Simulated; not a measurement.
# Cd3TeSe2: further runs on a relaxed guess

Aim: for this structure of Cd3TeSe2, compute bands, density of states and charges, tighten the relaxation and test it by its phonons.

Computed with an electronic-structure code (DFT PBE, scalar-relativistic, plane waves, PAW, unless a step's input says otherwise).

1 further run of the same task is left out (it didn't finish). Runs told in other sessions of the task aren't counted.

## 1. Starting point

It takes space group P6_3mc (No. 186, hexagonal). Conventional cell: a = 4.482 Å, b = 4.482 Å, c = 21.979 Å, α = 90.00°, β = 90.00°, γ = 120.00°. Around Cd (site symmetry 3m) lie 1 Se at 2.68 Å and 3 Te at 2.81 Å. Cd (site symmetry 3m) has 3 Se at 2.72 Å and 1 Te at 2.87 Å in its first shell of neighbours. Around Cd (site symmetry 3m) lie 4 Se at 2.69 to 2.72 Å. Around Te (site symmetry 3m) lie 4 Cd at 2.81 to 2.87 Å. Se (site symmetry 3m) is surrounded by 4 Cd at 2.68 to 2.72 Å. Around Se (site symmetry 3m) lie 4 Cd at 2.69 to 2.72 Å.

Coordinates:

```xyz
12
Lattice="4.4815 0.0000 0.0000 -2.2408 3.8811 0.0000 0.0000 0.0000 21.9786" Properties=species:S:1:pos:R:3 pbc="T T T"
Cd    0.0000    2.5874    0.1543
Cd    0.0000    2.5874    7.1774
Cd    0.0000    2.5874   14.6487
Cd    2.2408    1.2937    3.6594
Cd    2.2408    1.2937   11.1436
Cd    2.2408    1.2937   18.1667
Te    0.0000    2.5874   10.0439
Te    2.2408    1.2937   21.0332
Se    0.0000    2.5874    2.8352
Se    0.0000    2.5874   17.3397
Se    2.2408    1.2937    6.3504
Se    2.2408    1.2937   13.8245
```

The cell was relaxed beforehand at this level, from a generated guess; it needn't be the stable form of this composition. At a tolerance of 0.02 Å it has space group P6_3mc (No. 186); it has 31.86 Å³/atom, an uncorrected energy of -0.56 eV/atom over the elements.

## 2. Static run: bands, density of states and charges

input.yaml reads:

```yaml
crystal:
  lattice:
    - [4.481518195, 0.0, 0.0]
    - [-2.2407590975, 3.8811086044, 0.0]
    - [0.0, 0.0, 21.9785877]
  atoms:
    - { symbol: Cd, position: [0.3333333333, 0.6666666667, 0.007022] }
    - { symbol: Cd, position: [0.3333333333, 0.6666666667, 0.326562] }
    - { symbol: Cd, position: [0.3333333333, 0.6666666667, 0.666497] }
    - { symbol: Cd, position: [0.6666666667, 0.3333333333, 0.166497] }
    - { symbol: Cd, position: [0.6666666667, 0.3333333333, 0.507022] }
    - { symbol: Cd, position: [0.6666666667, 0.3333333333, 0.826562] }
    - { symbol: Te, position: [0.3333333333, 0.6666666667, 0.456985] }
    - { symbol: Te, position: [0.6666666667, 0.3333333333, 0.956985] }
    - { symbol: Se, position: [0.3333333333, 0.6666666667, 0.129] }
    - { symbol: Se, position: [0.3333333333, 0.6666666667, 0.788935] }
    - { symbol: Se, position: [0.6666666667, 0.3333333333, 0.288935] }
    - { symbol: Se, position: [0.6666666667, 0.3333333333, 0.629] }
basis:
  ecutwfc: 420
kpoints:
  mp_grid: { grid: [12, 12, 2] }
  band_path:
    path:
      - [[0.0, 0.0, 0.0], [0.5, 0.0, 0.0], [0.33333333, 0.33333333, 0.0], [0.0, 0.0, 0.0], [0.0, 0.0, 0.5], [0.5, 0.0, 0.5], [0.33333333, 0.33333333, 0.5], [0.0, 0.0, 0.5]]
      - [[0.5, 0.0, 0.5], [0.5, 0.0, 0.0]]
      - [[0.33333333, 0.33333333, 0.5], [0.33333333, 0.33333333, 0.0]]
    npoints: 10
hamiltonian:
  xc: pbe
scf:
  occupations: { method: gaussian, width: 0.01 }
  n_extra_bands: 30
output:
  forces: true
  stress: true
  eigenvalues: true
  populations: true
  dos: { projected: true, de: 0.02, nscf_kmesh: { grid: [15, 15, 3] } }
  bader: false
```

Launch:

```
$ dft run input.yaml --threads 4 --pin off --max-ram 8192MiB --backend cpu --events-out ev --progress --plain --runs-dir out
```

Log:

```text
Warning: RAYON_NUM_THREADS=4 ignored (pool sized by the plan → 4); use --threads N
scf.n_extra_bands = 30 over 108 filled bands (N_el = 216.0): the run solves 138 bands
Engine: dft, aarch64-unknown-linux-gnu
Pseudopotentials: kind: paw
Pseudopotential: Cd, paw, valence charge 20, recommended cutoff 420 eV (normal), Cd.paw
Pseudopotential: Te, paw, valence charge 16, recommended cutoff 420 eV (normal), Te.paw
Pseudopotential: Se, paw, valence charge 16, recommended cutoff 420 eV (normal), Se.paw
Functional definition: PBE
  parameter kappa = 0.804
  parameter beta = 0.06672455060314922
  exchange = pbe_x(kappa = kappa, mu = beta*pi^2/3)
  correlation = pbe_c(beta = beta)
Crystal: 12 atoms, lattice volume = 382.279 Å³
Basis set: ecut = 420 eV, 7459 PW (Γ), exchange–correlation on 60×60×300 points (8 copies of the dense FFT grid, shifted against one another)
Bands: 138, of which v1, the nominal top of the filled ones, is band 108 counted from 1 (107 counted from 0)
Symmetry: 12 space group operations
Space group: P63mc (ITA 186), of the structure as read, at distance tolerance 7.3e-5 Å
k-points: 38 of 288
Non-local potential: Cd, projectors of the file, l = 0: 3, l = 1: 2, l = 2: 2, l = 3: 1
Non-local potential: Te, projectors of the file, l = 0: 2, l = 1: 2, l = 2: 2, l = 3: 2
Non-local potential: Se, projectors of the file, l = 0: 2, l = 1: 2, l = 2: 3, l = 3: 1
PAW form: soft (Blöchl's): semilocal exchange-correlation on the pseudo side does not see the compensation charge
PAW one-centre angular grid: Cd, 590 points (default); XC on 64 Gauss nodes
PAW one-centre angular grid: Te, 590 points (default); XC on 64 Gauss nodes
PAW one-centre angular grid: Se, 590 points (default); XC on 64 Gauss nodes
Initial density: superposition of atomic densities (neutral atoms: chi_scale 0, normalization atom), corrected by the library's trained network
Initial wavefunctions: pseudopotential atomic-orbital guess
Functional: x = pbe(κ = 0.804, μ = 0.2195149727645171), c = pbe(β = 0.06672455060314922)
SCF iter   1: F=—  HF=-85369.661927 eV  |F-HF|=—  |Δ(HF+E_count)|=         —  Δρ=1.30e-3  dr2=2.00e-2  ethr=1.77e-3  ⟨swp⟩=6.1  Hψ=19397  notcnv=0  defer=361
preconditioner: auto → Resta (q_TF=auto, 2.481 Å⁻¹)  ε∞=3.6  [insulator: Δε(μ)=0.134 eV  Ē_g=12.355 eV  σ=0.010 eV  W_gap=1.00  n_scr=94 (ndim 8)  ℏωp=19.7 eV  f_vac=0.212  D(μ)=0.00/eV (n_scr^D=0)  ε∞_Penn≈3.6]
SCF iter   2: F=—  HF=-85369.660372 eV  |F-HF|=—  |Δ(HF+E_count)|=   1.56e-3  Δρ=6.14e-4  dr2=3.06e-3  ethr=9.27e-6  ⟨swp⟩=3.0  Hψ=8508  notcnv=0  defer=904
SCF iter   3: F=—  HF=-85369.660284 eV  |F-HF|=—  |Δ(HF+E_count)|=   8.80e-5  Δρ=2.11e-4  dr2=3.32e-4  ethr=1.42e-6  ⟨swp⟩=2.0  Hψ=6484  notcnv=0  defer=904
SCF iter   4: F=—  HF=-85369.660471 eV  |F-HF|=—  |Δ(HF+E_count)|=   1.87e-4  Δρ=9.06e-5  dr2=5.40e-5  ethr=1.54e-7  ⟨swp⟩=2.0  Hψ=6496  notcnv=0  defer=904
SCF iter   5: F=—  HF=-85369.660888 eV  |F-HF|=—  |Δ(HF+E_count)|=   4.17e-4  Δρ=3.34e-5  dr2=5.65e-6  ethr=2.50e-8  ⟨swp⟩=2.0  Hψ=7549  notcnv=0  defer=904
SCF iter   6: F=—  HF=-85369.660895 eV  |F-HF|=—  |Δ(HF+E_count)|=   7.32e-6  Δρ=1.20e-5  dr2=7.42e-7  ethr=2.62e-9  ⟨swp⟩=2.0  Hψ=7760  notcnv=0  defer=904
SCF iter   7: F=—  HF=-85369.660896 eV  |F-HF|=—  |Δ(HF+E_count)|=   1.23e-6  Δρ=4.35e-6  dr2=1.47e-7  ethr=4.63e-11  ⟨swp⟩=13.1  Hψ=30198  notcnv=0
SCF iter   8: F=-85369.660896 eV  HF=-85369.660896 eV  |F-HF|=2.69e-8  |Δ(HF+E_count)|=   1.53e-7  Δρ=1.67e-6  dr2=1.73e-8  ethr=4.63e-11  ⟨swp⟩=5.0  Hψ=18232  notcnv=0
SCF 1 converged in 8 iterations: F = -85369.660896 eV  dr2 = 1.73e-8
NSCF: frozen V_eff on 93 k-points
NSCF: frozen V_eff on 54 k-points
SCF converged after 8 iterations
Free energy (F): -85369.660896 eV
Harris-Foulkes:  -85369.660896 eV  (|F-HF|=2.69e-8)
Internal energy: -85369.660896 eV  (E = F + TS)
E sigma→0 (E₀):  -85369.660896 eV
Fermi energy:    7.047716 eV
--- Per-component energies (eV) ---
  E_band       = -5285.237653
  E_kinetic    = 3859.933773
  E_local      = -37418.549802  (includes V_loc(G=0)·N_el)
  E_nonlocal   = -2801.580731
  E_hartree    = 18065.399393
  E_xc         = -1722.783603
  E_vxc        = -1926.526460  (∫ρ·V_xc dr)
  E_paw        = -41472.137132  (= ΣΔE_a)
  E_vpaw       = -3129.308985  (= ΣTr[D̂ρ^β])
  E_aug_tail   = -0.002688  (compensation charges beyond the density's cutoff)
  E_ewald      = -23879.940106
  E_smearing   = -0.000000  (= −TS)
  E_closure    = -0.000000  (closes the sum)
  Σ components = -85369.660896   (vs F -85369.660896, Δ=0.00e0)
--- Forces (eV/Å), atoms counted from 1 ---
  atom   1  Cd     0.00000000     0.00000000    -0.00143340
  atom   2  Cd     0.00000000     0.00000000    -0.00036549
  atom   3  Cd     0.00000000     0.00000000    -0.00122239
  atom   4  Cd     0.00000000    -0.00000000    -0.00122239
  atom   5  Cd    -0.00000000    -0.00000000    -0.00143340
  atom   6  Cd    -0.00000000    -0.00000000    -0.00036549
  atom   7  Te     0.00000000     0.00000000     0.00173317
  atom   8  Te    -0.00000000    -0.00000000     0.00173317
  atom   9  Se     0.00000000     0.00000000     0.00229305
  atom  10  Se     0.00000000     0.00000000    -0.00102037
  atom  11  Se    -0.00000000    -0.00000000    -0.00102037
  atom  12  Se    -0.00000000    -0.00000000     0.00229305
  max |Σ_I F_I| component: 3.09e-5 eV/Å
--- Stress (GPa, compression-positive) ---
       -0.005512       0.000000      -0.000000
        0.000000      -0.005512       0.000000
       -0.000000       0.000000       0.000449
  P = ⅓ Tr σ = -0.0035 GPa (-0.035 kbar)
--- Band table (eV; the first three rows and the last of 38) ---
  k-point 0: bands = ["-95.0793", "-95.0793", "-95.0429", "-95.0429", "-94.9669", "-94.9669", "-56.1564", "-56.1564", "-56.1406", "-56.1406", "-56.1406", "-56.1406", "-56.1113", "-56.1113", "-56.1113", "-56.1113", "-56.1107", "-56.1107", "-56.0361", "-56.0361", "-56.0360", "-56.0360", "-56.0214", "-56.0214", "-40.0571", "-40.0571", "-40.0571", "-40.0571", "-40.0512", "-40.0512", "-40.0506", "-40.0506", "-40.0506", "-40.0506", "-40.0371", "-40.0371", "-40.0371", "-40.0371", "-40.0293", "-40.0293", "-40.0293", "-40.0293", "-40.0293", "-40.0293", "-28.8912", "-28.8912", "-28.8822", "-28.8822", "-28.8822", "-28.8822", "-28.8616", "-28.8616", "-28.8616", "-28.8616", "-5.6361", "-5.6290", "-5.4689", "-5.4609", "-3.8206", "-3.8201", "-1.2224", "-1.2224", "-1.2215", "-1.2215", "-1.2038", "-1.1923", "-1.1923", "-1.1898", "-1.1898", "-1.1588", "-1.1027", "-1.0914", "-1.0914", "-1.0897", "-1.0897", "-0.9759", "-0.9759", "-0.9735", "-0.9735", "-0.9383", "-0.9383", "-0.9356", "-0.9356", "-0.9097", "-0.8662", "-0.8662", "-0.8661", "-0.8661", "-0.8525", "-0.6610", "2.6036", "3.3326", "3.3706", "4.9481", "4.9905", "5.8232", "5.8232", "5.8664", "5.8664", "6.1481", "6.1481", "6.2192", "6.2192", "6.5776", "6.9564", "6.9564", "6.9865", "6.9865", "7.1083", "8.2901", "8.3105", "8.4868", "9.2314", "9.2942", "11.5487", "12.0821", "12.0821", "12.2005", "12.2005", "12.2114", "12.2890", "12.3146", "12.3146", "12.7311", "12.7311", "12.8356", "12.8356", "12.9042", "13.1772", "13.1923", "13.1923", "14.1574", "15.0862", "15.2680", "15.4344", "15.4344", "15.6634", "16.0344"]
  k-point 1: bands = ["-95.0793", "-95.0793", "-95.0429", "-95.0429", "-94.9669", "-94.9669", "-56.1564", "-56.1564", "-56.1406", "-56.1406", "-56.1406", "-56.1406", "-56.1113", "-56.1113", "-56.1113", "-56.1113", "-56.1107", "-56.1107", "-56.0361", "-56.0361", "-56.0361", "-56.0361", "-56.0214", "-56.0214", "-40.0571", "-40.0571", "-40.0571", "-40.0571", "-40.0512", "-40.0512", "-40.0506", "-40.0506", "-40.0506", "-40.0506", "-40.0371", "-40.0371", "-40.0371", "-40.0371", "-40.0293", "-40.0293", "-40.0293", "-40.0293", "-40.0293", "-40.0293", "-28.8912", "-28.8912", "-28.8822", "-28.8822", "-28.8822", "-28.8822", "-28.8616", "-28.8616", "-28.8616", "-28.8616", "-5.6327", "-5.6327", "-5.4648", "-5.4648", "-3.8204", "-3.8204", "-1.2220", "-1.2220", "-1.2220", "-1.2220", "-1.1910", "-1.1910", "-1.1910", "-1.1910", "-1.1893", "-1.1893", "-1.0905", "-1.0905", "-1.0905", "-1.0905", "-1.0265", "-1.0265", "-0.9747", "-0.9747", "-0.9747", "-0.9747", "-0.9369", "-0.9369", "-0.9369", "-0.9369", "-0.8662", "-0.8662", "-0.8662", "-0.8662", "-0.7288", "-0.7288", "2.8082", "2.8082", "4.1051", "4.1051", "5.8428", "5.8428", "5.8428", "5.8428", "5.8741", "5.8741", "6.1852", "6.1852", "6.1852", "6.1852", "6.9718", "6.9718", "6.9718", "6.9718", "7.7444", "7.7444", "8.4547", "8.4547", "9.2843", "9.2843", "11.8332", "11.8332", "12.1193", "12.1193", "12.1193", "12.1193", "12.4890", "12.4890", "12.4890", "12.4890", "12.5065", "12.5065", "13.0689", "13.0689", "13.0689", "13.0689", "13.7882", "13.7882", "15.1596", "15.1596", "15.6229", "15.6229", "15.6229", "15.6229"]
  k-point 2: bands = ["-95.0793", "-95.0793", "-95.0429", "-95.0429", "-94.9669", "-94.9669", "-56.1564", "-56.1564", "-56.1407", "-56.1406", "-56.1406", "-56.1406", "-56.1113", "-56.1113", "-56.1113", "-56.1113", "-56.1107", "-56.1107", "-56.0361", "-56.0361", "-56.0361", "-56.0361", "-56.0214", "-56.0214", "-40.0571", "-40.0571", "-40.0571", "-40.0571", "-40.0512", "-40.0512", "-40.0506", "-40.0506", "-40.0506", "-40.0506", "-40.0371", "-40.0371", "-40.0371", "-40.0371", "-40.0293", "-40.0293", "-40.0293", "-40.0293", "-40.0293", "-40.0293", "-28.8912", "-28.8912", "-28.8822", "-28.8822", "-28.8822", "-28.8822", "-28.8616", "-28.8616", "-28.8616", "-28.8616", "-5.6208", "-5.6141", "-5.4585", "-5.4510", "-3.8018", "-3.8013", "-1.2158", "-1.2146", "-1.2130", "-1.2129", "-1.1970", "-1.1879", "-1.1848", "-1.1820", "-1.1808", "-1.1485", "-1.0965", "-1.0856", "-1.0837", "-1.0837", "-1.0773", "-0.9797", "-0.9757", "-0.9732", "-0.9732", "-0.9529", "-0.9391", "-0.9380", "-0.9352", "-0.8885", "-0.8753", "-0.8694", "-0.8658", "-0.8656", "-0.8250", "-0.6491", "2.6404", "3.3387", "3.3780", "4.8167", "4.8915", "5.5805", "5.6211", "5.7490", "5.7560", "5.7964", "6.0859", "6.1008", "6.1664", "6.4290", "6.5569", "6.6489", "6.8838", "6.9200", "7.6786", "8.5411", "8.5695", "8.7745", "9.5175", "9.6204", "11.4867", "11.7750", "11.8617", "12.1462", "12.1814", "12.2870", "12.3174", "12.3831", "12.4399", "12.4993", "12.5974", "12.8876", "12.9769", "13.0448", "13.1685", "13.3503", "13.4231", "14.0122", "14.8751", "15.3104", "15.3476", "15.5557", "15.6614", "15.9162"]
  k-point 37: bands = ["-95.0793", "-95.0793", "-95.0429", "-95.0429", "-94.9669", "-94.9669", "-56.1564", "-56.1564", "-56.1407", "-56.1407", "-56.1407", "-56.1407", "-56.1114", "-56.1114", "-56.1114", "-56.1114", "-56.1107", "-56.1107", "-56.0361", "-56.0361", "-56.0361", "-56.0361", "-56.0214", "-56.0214", "-40.0572", "-40.0572", "-40.0572", "-40.0572", "-40.0512", "-40.0512", "-40.0506", "-40.0506", "-40.0506", "-40.0506", "-40.0371", "-40.0371", "-40.0371", "-40.0371", "-40.0293", "-40.0293", "-40.0293", "-40.0293", "-40.0293", "-40.0293", "-28.8908", "-28.8908", "-28.8824", "-28.8824", "-28.8822", "-28.8822", "-28.8612", "-28.8612", "-28.8612", "-28.8612", "-5.3469", "-5.3469", "-5.3237", "-5.3237", "-3.5085", "-3.5085", "-1.1528", "-1.1528", "-1.1110", "-1.1110", "-1.1001", "-1.1001", "-1.0847", "-1.0847", "-1.0408", "-1.0408", "-1.0163", "-1.0163", "-0.9899", "-0.9899", "-0.9750", "-0.9750", "-0.9502", "-0.9502", "-0.9420", "-0.9420", "-0.8959", "-0.8959", "-0.8820", "-0.8820", "-0.6358", "-0.6358", "-0.5923", "-0.5923", "-0.3892", "-0.3892", "2.7707", "2.7707", "2.9356", "2.9356", "3.0664", "3.0664", "3.9523", "3.9523", "4.4705", "4.4705", "5.0559", "5.0559", "5.0866", "5.0866", "5.1665", "5.1665", "5.7000", "5.7000", "10.0144", "10.0144", "10.6052", "10.6052", "10.8553", "10.8553", "10.8580", "10.8580", "12.2405", "12.2405", "12.4122", "12.4122", "12.6758", "12.6758", "13.3303", "13.3303", "13.3503", "13.3503", "14.2264", "14.2264", "14.4141", "14.4141", "14.9523", "14.9523", "15.0444", "15.0444", "15.2834", "15.2834", "16.0058", "16.0058"]
--- Löwdin populations: 12 sites ---
  site symbol       q [e]
     0     Cd     18.8415
     1     Cd     18.8140
     2     Cd     18.7959
     3     Cd     18.7959
     4     Cd     18.8415
     5     Cd     18.8140
     6     Te     16.9293
     7     Te     16.9293
     8     Se     17.0199
     9     Se     17.0160
    10     Se     17.0160
    11     Se     17.0199
  spilling = 0.005402 (of n_electrons = 216.000000)
```

Wall time 5.2 min (4 threads of Arm Neoverse V1, shared host); peak memory 3.5 GiB.

By site:

| atom | Löwdin electrons |
| --- | --- |
| Cd1 | 18.84 |
| Cd2 | 18.81 |
| Cd3 | 18.80 |
| Cd4 | 18.80 |
| Cd5 | 18.84 |
| Cd6 | 18.81 |
| Te7 | 16.93 |
| Te8 | 16.93 |
| Se9 | 17.02 |
| Se10 | 17.02 |
| Se11 | 17.02 |
| Se12 | 17.02 |

The Löwdin counts miss 1.17 of the 216 electrons, which the atomic orbitals do not span, so they are no charges.

From bands.tsv, the levels nearest the gap at the path's corners, in eV from the valence-band top:

```tsv
point	band 105	band 106	band 107	band 108	band 109	band 110	band 111	band 112
Γ	-0.03	-0.03	0.00	0.00	0.12	1.30	1.32	1.50
M	-1.45	-1.21	-0.93	-0.83	2.03	2.23	2.53	2.61
K	-1.62	-1.62	-1.37	-1.37	3.20	3.20	3.34	3.34
Γ	-0.03	-0.03	0.00	0.00	0.12	1.30	1.32	1.50
A	-0.01	-0.01	-0.01	-0.01	0.76	0.76	1.47	1.47
L	-1.37	-1.37	-0.87	-0.87	2.25	2.25	2.41	2.41
H	-1.82	-1.82	-1.29	-1.29	3.03	3.03	3.62	3.62
A	-0.01	-0.01	-0.01	-0.01	0.76	0.76	1.47	1.47
L	-1.37	-1.37	-0.87	-0.87	2.25	2.25	2.41	2.41
M	-1.45	-1.21	-0.93	-0.83	2.03	2.23	2.53	2.61
H	-1.82	-1.82	-1.29	-1.29	3.03	3.03	3.62	3.62
K	-1.62	-1.62	-1.37	-1.37	3.20	3.20	3.34	3.34
```

Highest filled and lowest empty level along the path:

```
distance (1/Å)  highest filled (eV)  lowest empty (eV)
          0.00                 0.00               0.12
          0.32                -0.32               1.61
          0.65                -0.76               2.08
          0.90                -0.94               2.14
          1.09                -1.21               2.72
          1.28                -1.37               3.20
          1.65                -1.01               2.63
          2.02                -0.14               0.96
          2.24                 0.00               0.18
          2.30                -0.01               0.45
          2.35                -0.01               0.76
          2.68                -0.35               1.77
          3.00                -0.80               2.25
          3.26                -0.99               2.35
          3.44                -1.30               2.85
          3.63                -1.29               3.03
          4.01                -1.03               2.66
          4.38                -0.16               1.26
          4.58                -0.87               2.21
          4.64                -0.84               2.09
          4.69                -0.83               2.03
          4.74                -1.29               3.04
          4.79                -1.34               3.11
          4.85                -1.37               3.20
```

States per cell in windows of 1 eV, from dos.tsv and pdos.tsv (zero at the valence-band top):

```
from  to  total  Cd 5s  Cd 4d  Te 5p  Se 4p
  -8  -7  34.73   0.15  33.55   0.13   0.16
  -7  -6   0.00   0.00   0.00   0.00   0.00
  -6  -5   0.00   0.00   0.00   0.00   0.00
  -5  -4   4.97   1.77   0.07   0.70   2.33
  -4  -3   5.48   1.64   0.17   1.15   2.16
  -3  -2   7.52   0.41   0.21   1.44   5.05
  -2  -1  13.62   0.17   0.47   3.82   8.55
  -1   0   4.40   0.03   0.17   2.56   1.48
   0   1   0.09   0.04   0.00   0.02   0.02
   1   2   0.88   0.46   0.01   0.06   0.21
   2   3   6.65   3.00   0.01   0.55   1.24
   3   4   4.47   1.87   0.01   0.54   0.80
   4   5   9.52   0.64   0.01   0.29   0.45
   5   6   9.60   0.27   0.01   0.14   0.24
```

A further 145 or so states lie below the table's range.

[end of part 1 of 2]
